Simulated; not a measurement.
# BFH3NO: rigid scan of one bond length from a Python script

How does the energy of BFH3NO change as one bond is stretched? Aim: a rigid scan of one bond length, for BFH3NO, run from a script.

Computed with the Python package of the program. Level of theory: Hartree-Fock/6-31G*.

### Step 1. The structure

Bond lengths: N1–B2 1.467 Å, B2–O3 1.429 Å, B2–F4 1.400 Å, N1–H5 1.089 Å, N1–H6 1.086 Å, O3–H7 1.026 Å. Angles: N1–B2–O3 118.6°, N1–B2–F4 123.3°, O3–B2–F4 118.1°, B2–N1–H5 108.2°, B2–N1–H6 109.1°, H5–N1–H6 101.8°, B2–O3–H7 107.2°.

The script holds or builds the structure itself.

### Step 2. The script

Contents of run_scan.py:

```python
# -*- coding: utf-8 -*-
"""Stretching a bond of BFH3NO, the rest held rigid."""

import warnings

import dft as az
from ase import Atoms
import matplotlib.pyplot as plt
import numpy as np


def main():
    warnings.simplefilter("ignore", az.DeckWarning)

    atoms = Atoms(["N", "B", "O", "F", "H", "H", "H"], positions=[
        (-0.4187, 0.9556, 0.1919),
        (-0.0101, -0.4426, 0.0203),
        (1.1424, -0.9089, 0.724),
        (-0.6677, -1.3356, -0.8345),
        (-0.4873, 1.4139, -0.7935),
        (-1.4528, 0.9853, 0.5236),
        (1.9554, -0.7357, 0.1225),
    ])
    bfh3no = az.Crystal.molecule_from_ase(atoms)

    symbols = [site.symbol for site in bfh3no.cartesian_sites]
    start = np.array([site.position_ang for site in bfh3no.cartesian_sites])
    axis = (start[4] - start[0]) / np.linalg.norm(start[4] - start[0])
    moving = [4]
    lengths, energies = [0.93, 1.0, 1.09, 1.2, 1.36, 1.63, 1.96, 2.4], []
    for length in lengths:
        xyz = start.copy()
        xyz[moving] += (length - np.linalg.norm(start[4] - start[0])) * axis
        point = az.Crystal.molecule()
        for symbol, place in zip(symbols, xyz):
            point = point.atom(symbol, place.tolist())
        base = (
            point.calculation()
            .basis(gaussian="6-31G*")
            .functional("hf")
        )
        data = base.run().report
        energies.append(data["free_energy_ev"])
        print(f"r = {length:6.3f} A  E = {energies[-1]:.5f} eV  <S^2> = {abs(data['mean_field']['state']['spin_squared']):.3f}")

    print("energy above the lowest point (eV):", [round(e - min(energies), 3) for e in energies])
    plt.figure(figsize=(4.5, 3))
    plt.plot(lengths, np.array(energies) - min(energies), "o-")
    plt.xlabel("bond length (A)")
    plt.ylabel("E - E(min) (eV)")
    plt.tight_layout()
    plt.savefig("scan.png", dpi=100)


if __name__ == "__main__":
    main()
```

### Step 3. The run

Command:

```
$ python run_scan.py
```

Output:

```text
r =  0.930 A  E = -6946.33334 eV  <S^2> = 0.000
r =  1.000 A  E = -6946.50677 eV  <S^2> = 0.000
r =  1.090 A  E = -6946.37768 eV  <S^2> = 0.000
r =  1.200 A  E = -6945.91931 eV  <S^2> = 0.000
r =  1.360 A  E = -6945.00489 eV  <S^2> = 0.000
r =  1.630 A  E = -6943.38439 eV  <S^2> = 0.000
r =  1.960 A  E = -6941.67089 eV  <S^2> = 0.000
r =  2.400 A  E = -6939.93719 eV  <S^2> = 0.000
energy above the lowest point (eV): [0.173, 0.0, 0.129, 0.587, 1.502, 3.122, 4.836, 6.57]
```

Wall time 3.4 s (1 thread of Arm Neoverse V2, shared host); peak memory 0.2 GiB.

### Step 4. The engine's runs

One row for each of the 8 runs:

| run | distance (Å) | energy from run 2 (eV) | SCF cycles | CPU time (s) |
| --- | --- | --- | --- | --- |
| 1 | 0.93 | 0.1734 | 11 | 0.29 |
| 2 | 1.00 | 0.0000 | 11 | 0.28 |
| 3 | 1.09 | 0.1291 | 11 | 0.28 |
| 4 | 1.20 | 0.5875 | 11 | 0.28 |
| 5 | 1.36 | 1.5019 | 11 | 0.28 |
| 6 | 1.63 | 3.1224 | 12 | 0.3 |
| 7 | 1.96 | 4.8359 | 13 | 0.3 |
| 8 | 2.40 | 6.5696 | 13 | 0.31 |

### Step 5. Outcome

| quantity | value |
| --- | --- |
| runs compared | 8 |
| range of energy | 6.570 eV |
| lowest point, distance (Å) | 1.00 |

The lowest point, at 1.00, lies inside the range. The ends stand 0.173 and 6.57 eV above it. The distance scanned is the script's pair 0, 4. The rest of the molecule is held rigid at a force-field or estimated start geometry, and the basis set is modest; single-reference methods fail as a bond breaks. The orbitals are restricted, so S² is zero by construction. Toward dissociation an unrestricted state lies under the restricted one, by 1 to 2 eV or more.
